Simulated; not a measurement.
## What each level of theory costs: C10H16, SMILES C1C2CC3CC1CC(C2)C3, on 1 × H100

Program: an electronic-structure code. No other job shared the machine, and each run was timed once from launch to exit. Hardware: a node with eight NVIDIA H100 80GB cards and 96 AMD EPYC 7R13 cores; a node with four NVIDIA GB200 cards and 144 Grace (Neoverse V2) cores. Times and memory are rounded to two significant figures, and ratios are formed from the unrounded values. A row is a single run, so small differences between rows aren't established. System services beside the runs took up to 4 cores (rounded up). Runs with a thread on every core shared the cores with them. Precision is the program's default, which works at lower precision where that pays. Card memory is the largest of readings taken every 0.4 s, so short peaks can be missed, and it isn't given for runs under about 3 s. It shows what a run took, which needn't be the least that it can run in: the program holds more work at once where threads and free memory allow. The program fits or factors the two-electron integrals of a Gaussian basis by default.

The first rung is HF.

Commands are shown without the flags for output files and display.

| Quantity | Value |
| --- | --- |
| atoms | 26 |
| electrons | 76 |
| basis | cc-pvtz |
| basis functions | 524 |

Input:

```yaml
crystal:
  periodic: [false, false, false]
  atoms:
    - { symbol: C, position_ang: [-1.6700, -0.4000, -0.4500] }
    - { symbol: C, position_ang: [-1.2400, 0.8800, 0.2900] }
    - { symbol: C, position_ang: [-0.5600, 0.4900, 1.6100] }
    # ... 22 more atoms, left out here ...
    - { symbol: H, position_ang: [2.0000, 1.3000, 0.9800] }
basis:
  gaussian: { orbitals: cc-pvtz }
hamiltonian: { xc: hf }
```

Command for every rung:

```bash
dft run input.yaml --backend cuda --devices 1
```

Lines that stand in the other rungs' inputs in place of, or beside, those above:

```yaml
# PBE
hamiltonian: { xc: pbe }
# r2SCAN
hamiltonian: { xc: r2scan }
# PBE0
hamiltonian: { xc: pbe0 }
# wB97M-V
hamiltonian: { xc: { name: wB97M-V } }
# MP2
correlation: { method: mp2 }
# (no hamiltonian line)
# RPA on PBE0
hamiltonian: { xc: pbe0 }
correlation: { method: rpa }
# CCSD(T)
correlation: { method: ccsd_t }
# (no hamiltonian line)
```

| level | wall time | stage clocks | of them integrals and mean field | outside them | SCF iterations | threads | host memory (GiB) | fullest card (GiB) |
| --- | --- | --- | --- | --- | --- | --- | --- | --- |
| HF | 2.2 s | 1.1 s |  | 1.1 s | 12 | 96 | 1.1 |  |
| PBE | 2.5 s | 1.4 s |  | 1.2 s | 18 | 96 | 1.1 |  |
| MP2 | 2.6 s | 1.6 s | 1.5 s | 1.0 s | 15 | 96 | 1.1 |  |
| r2SCAN | 2.8 s | 1.6 s |  | 1.1 s | 19 | 96 | 1.1 |  |
| wB97M-V | 3.6 s | 2.4 s |  | 1.1 s | 16 | 96 | 1.3 | 8.5 |
| RPA on PBE0 | 3.9 s | 2.7 s | 2.4 s | 1.2 s | 18 | 96 | 3.4 | 8.6 |
| CCSD(T) | 29 s | 27 s | 1.7 s | 2.1 s | 23 | 96 | 1.1 | 45 |

The stage clocks are the program's own, summed: integrals and mean field (with any wait for a card to open) and correlated steps. Outside them lie the rest of start-up, exit and work without a clock of its own.

SCF iterations count the mean-field evaluations that the program logged over all starts and steps, those after a first convergence included. Functionals ending in -V hold the non-local VV10 term, a sum over pairs of grid points whose cost follows the grid and not the basis. Correlated methods freeze the cores.

The correlated rungs form their own integrals and mean field, which can cost more than the first rung's, so the added time isn't the cost of correlation alone.

Of the 29 s of CCSD(T), the CCSD cycles take 11 s and (T) 14 s.

The first rung takes only 2.2 s, 1.1 s of it on the stage clocks, in a single run. That is too short to divide by, since fixed costs and noise weigh heavily on it, so no ratios to it are given. The cost of one level against another in a larger system can differ much from what these times suggest.

The same inputs on other machines (1 × GB200: dft run input.yaml --backend cuda --devices 1). Wall time, with the stage clocks in brackets, then large parts of it, card memory and remarks from the log (those on the input that the first machine's log also gives are left out):

| level | 1 × GB200 |
| --- | --- |
| CCSD(T) | 13 s (12 s; mean field 2.0 s; CCSD cycles 1.9 s; (T) 7.4 s; 120 GiB) |
| HF | 1.7 s (1.1 s) |
| MP2 | 2.5 s (1.8 s; mean field 1.8 s) |
| PBE | 2.5 s (1.9 s) |
| PBE0 | 2.6 s (2.0 s) |
| RPA on PBE0 | 3.6 s (2.9 s; mean field 2.7 s; 7.7 GiB) |
| r2SCAN | 2.9 s (2.3 s) |
| wB97M-V | 3.8 s (3.2 s; 8.8 GiB) |

On some of these machines the first rung is short, so ratios to it would be rough, and on cards its stage clocks hold the wait for the card to open.

**Question.** How long does PBE0 take on 1 × H100?

**Answer.** 2.5 s, against 2.2 s for the first rung, in 16 SCF iterations against 12; peak host memory 1.1 GiB. Of the wall time 1.4 s is on the stage clocks and 1.1 s outside. On the stage clocks alone it is 1.4 s against 1.1 s.
